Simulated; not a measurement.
# WCl2: a trial structure relaxed, part 2 of 3

Aim: relax WCl2 from this start, tetragonal zirconia type (P4_2/nmc, No. 137), and see where it ends.

DFT PBE, scalar-relativistic, plane waves, PAW.

**3. Rough relaxation on the coarse mesh**

Contents of input.yaml:

```yaml
crystal:
  lattice:
    - [4.6512544482, 0.0, 0.0]
    - [0.0, 4.6512544482, 0.0]
    - [0.0, 0.0, 6.6960163173]
  atoms:
    - { symbol: W, position: [0.0, 0.0, 0.0] }
    - { symbol: W, position: [0.5, 0.5, 0.5] }
    - { symbol: Cl, position: [0.0, 0.5, 0.203] }
    - { symbol: Cl, position: [0.0, 0.5, 0.703] }
    - { symbol: Cl, position: [0.5, 0.0, 0.297] }
    - { symbol: Cl, position: [0.5, 0.0, 0.797] }
basis:
  ecutwfc: 420
kpoints:
  mp_grid: { grid: [4, 4, 4] }
hamiltonian:
  xc: pbe
scf:
  occupations: { method: gaussian, width: 0.1 }
  lower_state_search: "off"
output:
  forces: true
  stress: true
  eigenvalues: true
relax:
  adjacent_minimum: "off"
  f_tol: 0.04
  max_steps: 70
  cell: { stress_tol: 0.4 }
```

Launch:

```console
> dft run input.yaml --threads 1 --pin off --max-ram 2560MiB --backend cpu --events-out ev --progress --plain --runs-dir out
```

The program printed:

```text
Warning: RAYON_NUM_THREADS=1 ignored (pool sized by the plan → 1); use --threads N
Engine: dft, aarch64-unknown-linux-gnu
Pseudopotentials: kind: paw
Pseudopotential: W, paw, valence charge 14, recommended cutoff 420 eV (normal), W.paw
Pseudopotential: Cl, paw, valence charge 7, recommended cutoff 420 eV (normal), Cl.paw
Functional definition: PBE
  parameter kappa = 0.804
  parameter beta = 0.06672455060314922
  exchange = pbe_x(kappa = kappa, mu = beta*pi^2/3)
  correlation = pbe_c(beta = beta)
Crystal: 6 atoms, lattice volume = 144.863 Å³
Basis set: ecut = 420 eV, 2831 PW (Γ), exchange–correlation on 64×64×90 points (8 copies of the dense FFT grid, shifted against one another)
Bands: 34, of which v1, the nominal top of the filled ones, is band 28 counted from 1 (27 counted from 0)
Symmetry: 16 space group operations
Space group: P42/nmc (ITA 137), of the structure as read, at distance tolerance 5.3e-5 Å
k-points: 18 of 64
Non-local potential: W, projectors of the file, l = 0: 3, l = 1: 2, l = 2: 2, l = 3: 1
Non-local potential: Cl, projectors of the file, l = 0: 2, l = 1: 2, l = 2: 2
PAW form: soft (Blöchl's): semilocal exchange-correlation on the pseudo side does not see the compensation charge
PAW one-centre angular grid: W, 590 points (default); XC on 64 Gauss nodes
PAW one-centre angular grid: Cl, 110 points (default); XC on 64 Gauss nodes
Initial density: superposition of atomic densities (neutral atoms: chi_scale 0, normalization atom), corrected by the library's trained network
Initial wavefunctions: pseudopotential atomic-orbital guess
Functional: x = pbe(κ = 0.804, μ = 0.2195149727645171), c = pbe(β = 0.06672455060314922)
SCF iter   1: F=—  HF=-25082.227053 eV  |F-HF|=—  |Δ(HF+E_count)|=         —  Δρ=9.20e-3  dr2=4.86e-2  ethr=1.77e-3  ⟨swp⟩=5.7  Hψ=2482  notcnv=0
preconditioner: auto → LDOS  [metal: Δε(μ)=0.100 eV  Ē_g=7.468 eV  σ=0.100 eV  W_gap=0.49  n_scr=36 (ndim 8)  ℏωp=19.5 eV  f_vac=0.062  D(μ)=2.38/eV (n_scr^D=14)  β→1.0]
SCF iter   2: F=—  HF=-25082.227189 eV  |F-HF|=—  |Δ(HF+E_count)|=   1.36e-4  Δρ=2.22e-3  dr2=7.79e-3  ethr=8.68e-5  ⟨swp⟩=2.0  Hψ=984  notcnv=0
SCF iter   3: F=—  HF=-25082.225116 eV  |F-HF|=—  |Δ(HF+E_count)|=   2.07e-3  Δρ=1.00e-3  dr2=1.60e-3  ethr=1.39e-5  ⟨swp⟩=2.0  Hψ=941  notcnv=0
SCF iter   4: F=—  HF=-25082.224599 eV  |F-HF|=—  |Δ(HF+E_count)|=   5.17e-4  Δρ=2.65e-4  dr2=1.09e-4  ethr=2.87e-6  ⟨swp⟩=2.0  Hψ=854  notcnv=0
SCF iter   5: F=—  HF=-25082.224565 eV  |F-HF|=—  |Δ(HF+E_count)|=   3.40e-5  Δρ=4.65e-5  dr2=3.04e-6  ethr=1.94e-7  ⟨swp⟩=2.1  Hψ=895  notcnv=0
SCF iter   6: F=—  HF=-25082.224563 eV  |F-HF|=—  |Δ(HF+E_count)|=   1.93e-6  Δρ=6.57e-6  dr2=3.97e-8  ethr=1.79e-10  ⟨swp⟩=4.9  Hψ=2838  notcnv=0
SCF iter   7: F=-25082.224563 eV  HF=-25082.224563 eV  |F-HF|=1.13e-9  |Δ(HF+E_count)|=   4.37e-8  Δρ=1.02e-6  dr2=1.02e-9  ethr=7.09e-11  ⟨swp⟩=2.9  Hψ=2124  notcnv=0
the search or the solves at the SCF's close seem to have found levels that the self-consistency loop had missed (the run counts 1). By its estimate they hold under 1e-12 electrons; where the run keeps them, the occupations were computed again with them
SCF 1 converged in 7 iterations: F = -25082.224563 eV  dr2 = 1.02e-9
relax step   1: F+E_penalty+E_count = -25082.22456310 eV  Δ(F+E_penalty+E_count) = +0.000e0 eV  max|allowed force component| = 1.866e-1 eV/Å  Δτ_max = 0.0000 Å  P = -14.057 GPa  Ω = 144.863 Å³  (7 SCF iters, dr2 threshold 1.00e-7 eV, accepted)
Crystal: 6 atoms, lattice volume = 125.416 Å³
Basis set: ecut = 420 eV, 2469 PW (Γ), exchange–correlation on 64×64×90 points (8 copies of the dense FFT grid, shifted against one another)
Initial density: handed on by an earlier stage of this run
Initial wavefunctions: those handed on with the density
iter 1 solved again at ethr=6.49e-4 eV; its pass at ethr=3.10e-3 eV (dr2=3.63e-1 eV) is discarded
SCF iter   1: F=—  HF=-25083.840395 eV  |F-HF|=—  |Δ(HF+E_count)|=         —  Δρ=1.20e-2  dr2=3.53e-1  ethr=6.49e-4  ⟨swp⟩=1.1  Hψ=2919  notcnv=0
preconditioner: auto → Resta (q_TF=auto, 2.385 Å⁻¹)  ε∞=7.8  [insulator: Δε(μ)=0.242 eV  Ē_g=8.016 eV  σ=0.100 eV  W_gap=0.90  n_scr=28 (ndim 8)  ℏωp=21.0 eV  f_vac=0.034  D(μ)=0.45/eV (n_scr^D=0)  ε∞_Penn≈7.8]
SCF iter   2: F=—  HF=-25083.764178 eV  |F-HF|=—  |Δ(HF+E_count)|=   7.62e-2  Δρ=4.60e-3  dr2=2.54e-2  ethr=6.31e-4  ⟨swp⟩=2.1  Hψ=986  notcnv=0
SCF iter   3: F=—  HF=-25083.761600 eV  |F-HF|=—  |Δ(HF+E_count)|=   2.58e-3  Δρ=2.17e-3  dr2=5.76e-3  ethr=4.54e-5  ⟨swp⟩=1.2  Hψ=760  notcnv=0
SCF iter   4: F=—  HF=-25083.761823 eV  |F-HF|=—  |Δ(HF+E_count)|=   2.23e-4  Δρ=3.88e-4  dr2=2.08e-4  ethr=1.03e-5  ⟨swp⟩=2.8  Hψ=1063  notcnv=0
SCF iter   5: F=—  HF=-25083.762094 eV  |F-HF|=—  |Δ(HF+E_count)|=   2.71e-4  Δρ=1.06e-4  dr2=2.79e-5  ethr=3.72e-7  ⟨swp⟩=2.0  Hψ=904  notcnv=0
SCF iter   6: F=—  HF=-25083.762135 eV  |F-HF|=—  |Δ(HF+E_count)|=   4.10e-5  Δρ=3.28e-5  dr2=1.88e-6  ethr=4.99e-8  ⟨swp⟩=2.0  Hψ=901  notcnv=0
SCF iter   7: F=-25083.762141 eV  HF=-25083.762141 eV  |F-HF|=5.56e-8  |Δ(HF+E_count)|=   6.56e-6  Δρ=7.14e-6  dr2=8.26e-8  ethr=1.07e-9  ⟨swp⟩=7.2  Hψ=2771  notcnv=0
SCF 2 converged in 7 iterations: F = -25083.762141 eV  dr2 = 8.26e-8
relax step   2: F+E_penalty+E_count = -25083.76214142 eV  Δ(F+E_penalty+E_count) = -1.538e0 eV  max|allowed force component| = 2.229e-1 eV/Å  Δτ_max = 0.0058 Å  P = -10.266 GPa  Ω = 125.416 Å³  energy of the carried Pulay correction = +1.621e-3 eV  (7 SCF iters, dr2 threshold 6.00e-7 eV, accepted)
Crystal: 6 atoms, lattice volume = 107.661 Å³
Basis set: ecut = 420 eV, 2113 PW (Γ), exchange–correlation on 64×64×90 points (8 copies of the dense FFT grid, shifted against one another)
iter 1 solved again at ethr=6.38e-4 eV; its pass at ethr=3.10e-3 eV (dr2=3.57e-1 eV) is discarded
SCF iter   1: F=—  HF=-25084.725190 eV  |F-HF|=—  |Δ(HF+E_count)|=         —  Δρ=1.53e-2  dr2=3.55e-1  ethr=6.38e-4  ⟨swp⟩=1.0  Hψ=3159  notcnv=0
preconditioner: auto → Resta (q_TF=auto, 2.447 Å⁻¹)  ε∞=7.4  [insulator: Δε(μ)=0.596 eV  Ē_g=8.926 eV  σ=0.100 eV  W_gap=1.00  n_scr=28 (ndim 8)  ℏωp=22.6 eV  f_vac=0.021  D(μ)=0.00/eV (n_scr^D=0)  ε∞_Penn≈7.4]
SCF iter   2: F=—  HF=-25084.650110 eV  |F-HF|=—  |Δ(HF+E_count)|=   7.51e-2  Δρ=6.81e-3  dr2=3.69e-2  ethr=6.34e-4  ⟨swp⟩=2.0  Hψ=889  notcnv=0
SCF iter   3: F=—  HF=-25084.645613 eV  |F-HF|=—  |Δ(HF+E_count)|=   4.50e-3  Δρ=2.67e-3  dr2=6.60e-3  ethr=6.59e-5  ⟨swp⟩=1.1  Hψ=786  notcnv=0
SCF iter   4: F=—  HF=-25084.645642 eV  |F-HF|=—  |Δ(HF+E_count)|=   2.89e-5  Δρ=4.86e-4  dr2=2.96e-4  ethr=1.18e-5  ⟨swp⟩=2.8  Hψ=1018  notcnv=0
SCF iter   5: F=—  HF=-25084.645894 eV  |F-HF|=—  |Δ(HF+E_count)|=   2.52e-4  Δρ=1.45e-4  dr2=2.59e-5  ethr=5.28e-7  ⟨swp⟩=2.0  Hψ=905  notcnv=0
SCF iter   6: F=—  HF=-25084.645926 eV  |F-HF|=—  |Δ(HF+E_count)|=   3.17e-5  Δρ=3.73e-5  dr2=2.19e-6  ethr=4.62e-8  ⟨swp⟩=2.0  Hψ=906  notcnv=0
SCF iter   7: F=-25084.645931 eV  HF=-25084.645931 eV  |F-HF|=1.55e-7  |Δ(HF+E_count)|=   5.20e-6  Δρ=8.62e-6  dr2=1.00e-7  ethr=1.07e-9  ⟨swp⟩=7.9  Hψ=2871  notcnv=0
SCF 3 converged in 7 iterations: F = -25084.645931 eV  dr2 = 1.00e-7
relax step   3: F+E_penalty+E_count = -25084.64593093 eV  Δ(F+E_penalty+E_count) = -8.838e-1 eV  max|allowed force component| = 6.333e-1 eV/Å  Δτ_max = 0.0934 Å  P = -1.261 GPa  Ω = 107.661 Å³  energy of the carried Pulay correction = +3.321e-3 eV  (7 SCF iters, dr2 threshold 6.00e-7 eV, accepted)
Crystal: 6 atoms, lattice volume = 99.058 Å³
Basis set: ecut = 420 eV, 1923 PW (Γ), exchange–correlation on 64×64×90 points (8 copies of the dense FFT grid, shifted against one another)
iter 1 solved again at ethr=3.07e-4 eV; its pass at ethr=3.10e-3 eV (dr2=1.72e-1 eV) is discarded
SCF iter   1: F=—  HF=-25084.878815 eV  |F-HF|=—  |Δ(HF+E_count)|=         —  Δρ=1.68e-2  dr2=1.72e-1  ethr=3.07e-4  ⟨swp⟩=1.0  Hψ=3009  notcnv=0
preconditioner: auto → Resta (q_TF=auto, 2.481 Å⁻¹)  ε∞=7.1  [insulator: Δε(μ)=0.832 eV  Ē_g=9.568 eV  σ=0.100 eV  W_gap=1.00  n_scr=28 (ndim 8)  ℏωp=23.6 eV  f_vac=0.018  D(μ)=0.00/eV (n_scr^D=0)  ε∞_Penn≈7.1]
SCF iter   2: F=—  HF=-25084.855722 eV  |F-HF|=—  |Δ(HF+E_count)|=   2.31e-2  Δρ=8.84e-3  dr2=3.34e-2  ethr=3.07e-4  ⟨swp⟩=2.0  Hψ=690  notcnv=0
SCF iter   3: F=—  HF=-25084.854553 eV  |F-HF|=—  |Δ(HF+E_count)|=   1.17e-3  Δρ=2.21e-3  dr2=3.49e-3  ethr=5.96e-5  ⟨swp⟩=1.0  Hψ=612  notcnv=0
SCF iter   4: F=—  HF=-25084.854658 eV  |F-HF|=—  |Δ(HF+E_count)|=   1.05e-4  Δρ=4.42e-4  dr2=1.75e-4  ethr=6.23e-6  ⟨swp⟩=2.0  Hψ=890  notcnv=0
SCF iter   5: F=—  HF=-25084.854744 eV  |F-HF|=—  |Δ(HF+E_count)|=   8.63e-5  Δρ=1.19e-4  dr2=2.04e-5  ethr=3.12e-7  ⟨swp⟩=2.0  Hψ=961  notcnv=0
SCF iter   6: F=—  HF=-25084.854760 eV  |F-HF|=—  |Δ(HF+E_count)|=   1.60e-5  Δρ=3.39e-5  dr2=1.72e-6  ethr=3.64e-8  ⟨swp⟩=2.0  Hψ=906  notcnv=0
SCF iter   7: F=-25084.854764 eV  HF=-25084.854764 eV  |F-HF|=3.28e-8  |Δ(HF+E_count)|=   3.93e-6  Δρ=9.33e-6  dr2=1.12e-7  ethr=1.07e-9  ⟨swp⟩=6.7  Hψ=2795  notcnv=0
the search or the solves at the SCF's close seem to have found levels that the self-consistency loop had missed (the run counts 1). By its estimate they hold under 1e-12 electrons; where the run keeps them, the occupations were computed again with them
SCF 4 converged in 7 iterations: F = -25084.854764 eV  dr2 = 1.12e-7
relax step   4: F+E_penalty+E_count = -25084.85476442 eV  Δ(F+E_penalty+E_count) = -2.088e-1 eV  max|allowed force component| = 2.045e-1 eV/Å  Δτ_max = 0.1763 Å  P = +6.654 GPa  Ω = 99.058 Å³  energy of the carried Pulay correction = +4.233e-3 eV  (7 SCF iters, dr2 threshold 6.00e-7 eV, accepted)
Crystal: 6 atoms, lattice volume = 104.031 Å³
Basis set: ecut = 420 eV, 1979 PW (Γ), exchange–correlation on 64×64×90 points (8 copies of the dense FFT grid, shifted against one another)
iter 1 solved again at ethr=7.25e-5 eV; its pass at ethr=3.10e-3 eV (dr2=4.06e-2 eV) is discarded
SCF iter   1: F=—  HF=-25084.982545 eV  |F-HF|=—  |Δ(HF+E_count)|=         —  Δρ=5.61e-3  dr2=4.03e-2  ethr=7.25e-5  ⟨swp⟩=1.1  Hψ=2934  notcnv=0
preconditioner: auto → Resta (q_TF=auto, 2.461 Å⁻¹)  ε∞=7.0  [insulator: Δε(μ)=0.725 eV  Ē_g=9.404 eV  σ=0.100 eV  W_gap=1.00  n_scr=28 (ndim 8)  ℏωp=23.0 eV  f_vac=0.028  D(μ)=0.00/eV (n_scr^D=0)  ε∞_Penn≈7.0]
SCF iter   2: F=—  HF=-25084.974782 eV  |F-HF|=—  |Δ(HF+E_count)|=   7.76e-3  Δρ=2.75e-3  dr2=5.60e-3  ethr=7.20e-5  ⟨swp⟩=2.0  Hψ=716  notcnv=0
SCF iter   3: F=—  HF=-25084.974163 eV  |F-HF|=—  |Δ(HF+E_count)|=   6.20e-4  Δρ=9.88e-4  dr2=9.64e-4  ethr=9.99e-6  ⟨swp⟩=2.0  Hψ=741  notcnv=0
SCF iter   4: F=—  HF=-25084.974194 eV  |F-HF|=—  |Δ(HF+E_count)|=   3.14e-5  Δρ=1.97e-4  dr2=5.28e-5  ethr=1.72e-6  ⟨swp⟩=2.1  Hψ=802  notcnv=0
SCF iter   5: F=—  HF=-25084.974235 eV  |F-HF|=—  |Δ(HF+E_count)|=   4.10e-5  Δρ=6.59e-5  dr2=5.39e-6  ethr=9.43e-8  ⟨swp⟩=2.0  Hψ=956  notcnv=0
SCF iter   6: F=-25084.974245 eV  HF=-25084.974244 eV  |F-HF|=8.63e-7  |Δ(HF+E_count)|=   8.78e-6  Δρ=1.59e-5  dr2=2.75e-7  ethr=1.07e-9  ⟨swp⟩=6.8  Hψ=2864  notcnv=0
the search or the solves at the SCF's close seem to have found levels that the self-consistency loop had missed (the run counts 1). By its estimate they hold under 1e-12 electrons; where the run keeps them, the occupations were computed again with them
SCF 5 converged in 6 iterations: F = -25084.974245 eV  dr2 = 2.75e-7
relax step   5: F+E_penalty+E_count = -25084.97424460 eV  Δ(F+E_penalty+E_count) = -1.195e-1 eV  max|allowed force component| = 4.920e-3 eV/Å  Δτ_max = 0.0379 Å  P = +0.206 GPa  Ω = 104.031 Å³  energy of the carried Pulay correction = +3.698e-3 eV  (6 SCF iters, dr2 threshold 6.00e-7 eV, accepted)
Basis set: ecut = 420 eV, 1979 PW (Γ), exchange–correlation on 60×60×80 points (8 copies of the dense FFT grid, shifted against one another)
Initial wavefunctions: pseudopotential atomic-orbital guess (no wavefunctions were taken with the density)
iter 1 solved again at ethr=2.83e-8 eV; its pass at ethr=3.10e-3 eV (dr2=1.58e-5 eV) is discarded
SCF iter   1: F=—  HF=-25084.971665 eV  |F-HF|=—  |Δ(HF+E_count)|=         —  Δρ=3.09e-4  dr2=1.20e-5  ethr=2.83e-8  ⟨swp⟩=3.8  Hψ=4601  notcnv=0
preconditioner: auto → Resta (q_TF=auto, 2.461 Å⁻¹)  ε∞=7.1  [insulator: Δε(μ)=0.724 eV  Ē_g=9.345 eV  σ=0.100 eV  W_gap=1.00  n_scr=28 (ndim 8)  ℏωp=23.0 eV  f_vac=0.026  D(μ)=0.00/eV (n_scr^D=0)  ε∞_Penn≈7.1]
SCF iter   2: F=—  HF=-25084.971668 eV  |F-HF|=—  |Δ(HF+E_count)|=   3.57e-6  Δρ=1.62e-4  dr2=3.32e-6  ethr=2.15e-8  ⟨swp⟩=1.0  Hψ=612  notcnv=0
SCF iter   3: F=—  HF=-25084.971675 eV  |F-HF|=—  |Δ(HF+E_count)|=   6.43e-6  Δρ=6.31e-6  dr2=3.08e-8  ethr=5.92e-9  ⟨swp⟩=2.0  Hψ=1100  notcnv=0
SCF iter   4: F=—  HF=-25084.971675 eV  |F-HF|=—  |Δ(HF+E_count)|=   7.32e-8  Δρ=1.90e-6  dr2=6.54e-9  ethr=6.86e-12  ⟨swp⟩=5.5  Hψ=2419  notcnv=0
SCF iter   5: F=-25084.971675 eV  HF=-25084.971675 eV  |F-HF|=4.07e-10  |Δ(HF+E_count)|=   1.55e-8  Δρ=8.72e-7  dr2=1.68e-9  ethr=6.86e-12  ⟨swp⟩=5.0  Hψ=2158  notcnv=0
SCF 6 converged in 5 iterations: F = -25084.971675 eV  dr2 = 1.68e-9
relax step   6: F+E_penalty+E_count = -25084.97167484 eV  Δ(F+E_penalty+E_count) = +2.570e-3 eV  max|allowed force component| = 4.898e-3 eV/Å  Δτ_max = 0.0000 Å  P = +0.198 GPa  Ω = 104.031 Å³  stress off target by 2.68e-1 GPa  SCF on the basis re-selected at this cell (its energy is not comparable with the rows above)  (5 SCF iters)
basis re-selected at this cell: Δ(F+E_penalty+E_count) = +2.570e-3 eV, ΔP = -0.008 GPa vs the last step (what re-selecting the basis moved, of the pressure what is left beyond the Pulay correction that the steps carried, after the strain that the cell walked since its last selection, with what the two solves' SCF thresholds leave and, on support functions, any second-order correction that the steps lacked; it is no measure of the basis error at this ecutwfc). The dense FFT grid was sized anew with the basis: this SCF ran on 30×30×40 points, the steps before it on 32×32×45, so part of this shift can come from that change (see relax.cell in the input reference). This SCF's stress stands 2.68e-1 GPa from its target on what of the cell is left free (relax.cell.stress_tol is 4.00e-1 GPa) and its largest allowed force component is 4.90e-3 eV/Å (relax.f_tol is 4.00e-2 eV/Å): within both
SCF converged after 5 iterations
Free energy (F): -25084.971675 eV
Harris-Foulkes:  -25084.971675 eV  (|F-HF|=4.07e-10)
Internal energy: -25084.971675 eV  (E = F + TS)
E sigma→0 (E₀):  -25084.971675 eV
Entropy (-TS):   -0.000000 eV (-0.000 meV/atom)
Fermi energy:    13.453898 eV
--- Per-component energies (eV) ---
  E_band       = -333.792995
  E_kinetic    = 1554.128098
  E_local      = -2667.501722  (includes V_loc(G=0)·N_el)
  E_nonlocal   = 120.543375
  E_hartree    = 932.307052
  E_xc         = -960.963974
  E_vxc        = -964.686550  (∫ρ·V_xc dr)
  E_paw        = -19764.425499  (= ΣΔE_a)
  E_vpaw       = -240.892309  (= ΣTr[D̂ρ^β])
  E_aug_tail   = 0.000229  (compensation charges beyond the density's cutoff)
  E_ewald      = -4299.059234
  E_smearing   = -0.000000  (= −TS)
  E_closure    = 0.000000  (closes the sum)
  Σ components = -25084.971675   (vs F -25084.971675, Δ=0.00e0)
--- Forces (eV/Å), atoms counted from 1 ---
  atom   1  W      0.00000000     0.00000000    -0.00000000
  atom   2  W      0.00000000     0.00000000     0.00000000
  atom   3  Cl     0.00000000     0.00000000     0.00489768
  atom   4  Cl    -0.00000000     0.00000000     0.00489768
  atom   5  Cl     0.00000000     0.00000000    -0.00489768
  atom   6  Cl     0.00000000     0.00000000    -0.00489768
  max |Σ_I F_I| component: 4.16e-17 eV/Å
--- Stress (GPa, compression-positive) ---
        0.268500       0.000000       0.000000
        0.000000       0.268500       0.000000
        0.000000       0.000000       0.055620
  P = ⅓ Tr σ = 0.1975 GPa (1.975 kbar)
--- Band table (eV; the first three rows and the last of 18) ---
  k-point 0: bands = ["-61.2001", "-61.1996", "-25.5112", "-25.4927", "-25.4927", "-25.4829", "-25.4829", "-25.4801", "-6.4050", "-5.0938", "-4.5758", "-3.5186", "3.4155", "4.7847", "4.7847", "4.7934", "5.3481", "5.3481", "8.0884", "8.0884", "8.7191", "8.7498", "8.7498", "9.6613", "11.4858", "11.8075", "11.8188", "13.0937", "13.8631", "14.6553", "14.6553", "15.1497", "16.4247", "16.4247"]
  k-point 1: bands = ["-61.2000", "-61.1997", "-25.5067", "-25.4913", "-25.4913", "-25.4847", "-25.4844", "-25.4844", "-6.2455", "-5.3287", "-4.4466", "-3.7063", "4.0111", "4.8387", "4.8387", "5.2260", "5.2260", "5.3412", "7.5022", "8.2733", "8.2733", "8.5787", "8.7330", "8.7330", "11.6970", "11.9667", "12.2032", "12.8528", "14.5815", "14.5815", "14.7031", "15.3749", "15.3749", "15.9104"]
  k-point 2: bands = ["-61.1998", "-61.1998", "-25.4957", "-25.4957", "-25.4878", "-25.4878", "-25.4878", "-25.4878", "-5.8231", "-5.8231", "-4.1046", "-4.1046", "4.9997", "4.9997", "5.0019", "5.0019", "5.5490", "5.5490", "6.7692", "6.7692", "8.5837", "8.5837", "8.5891", "8.5891", "12.1392", "12.1392", "12.3664", "12.3664", "14.6745", "14.6745", "14.6801", "14.6801", "15.7744", "15.7744"]
  k-point 17: bands = ["-61.1996", "-61.1996", "-25.5035", "-25.5035", "-25.5035", "-25.5035", "-25.4900", "-25.4900", "-4.8504", "-4.8504", "-4.8504", "-4.8504", "3.9415", "3.9415", "4.5213", "4.5213", "6.6045", "6.6045", "6.6045", "6.6045", "8.2155", "8.2155", "9.4587", "9.4587", "12.6574", "12.6574", "12.8355", "12.8355", "14.0123", "14.0123", "14.0123", "14.0123", "14.9126", "14.9126"]
--- Relaxed structure (5 steps of the walk, 5 accepted, 1 SCFs on fresh bases) ---
  F+E_penalty+E_count = -25084.97167484 eV   max|allowed force component| = 4.898e-3 eV/Å   (the final SCF, on the basis selected at the relaxed cell)
  cell:  # Å, volume = 104.0314 Å³
    - [4.187258278705733, 2.3879197068319027e-33, 0.0]
    - [2.3879197068319027e-33, 4.187258278705733, 0.0]
    - [0.0, 0.0, 5.933415169787199]
  atoms:
    - { symbol: W, position: [7.647834961050052e-35, 1.0782989018047308e-36, 2.1588999012926998e-20] }
    - { symbol: W, position: [0.5, 0.5, 0.5] }
    - { symbol: Cl, position: [-5.502020146458637e-35, 0.5, 0.2498216769454216] }
    - { symbol: Cl, position: [-1.0378626929870525e-35, 0.5, 0.7498216769454213] }
    - { symbol: Cl, position: [0.5, -6.685453191189328e-36, 0.2501783230545784] }
    - { symbol: Cl, position: [0.5, 4.313195607218939e-36, 0.7501783230545785] }
```

Wall time 37 s (1 thread of Arm Neoverse V1, shared host); peak memory 0.4 GiB.

The steps of the relaxation:

| step | energy from step 1 (eV/cell) | largest force component (eV/Å) | pressure (GPa) | volume (Å³) |
| --- | --- | --- | --- | --- |
| 1 | 0.0000 | 0.1866 | -14.06 | 144.86 |
| 2 | -1.5376 | 0.2229 | -10.27 | 125.42 |
| 3 | -2.4214 | 0.6333 | -1.26 | 107.66 |
| 4 | -2.6302 | 0.2045 | 6.65 | 99.06 |
| 5 | -2.7497 | 0.0049 | 0.21 | 104.03 |
| 6 | -2.7471 | 0.0049 | 0.20 | 104.03 |

Step 1 is the start. Step 6 repeats the geometry before it on a plane-wave basis chosen anew for that cell, so its energy need not be comparable with the rows above.

|  | before | after | change |
| --- | --- | --- | --- |
| a (Å) | 4.651 | 4.187 | -10.0 % |
| b (Å) | 4.651 | 4.187 | -10.0 % |
| c (Å) | 6.696 | 5.933 | -11.4 % |
| volume (Å³/atom) | 24.14 | 17.34 | -28.2 % |
| shortest distance (Å) | 2.694 | 2.565 | -4.8 % |
| space group (0.01 Å) | P4_2/nmc | Fm-3m | changed |

Forces and stress were held to the start's 16 operations: a distortion of lower symmetry was not tested.

(Part 2 of 3 ends here.)
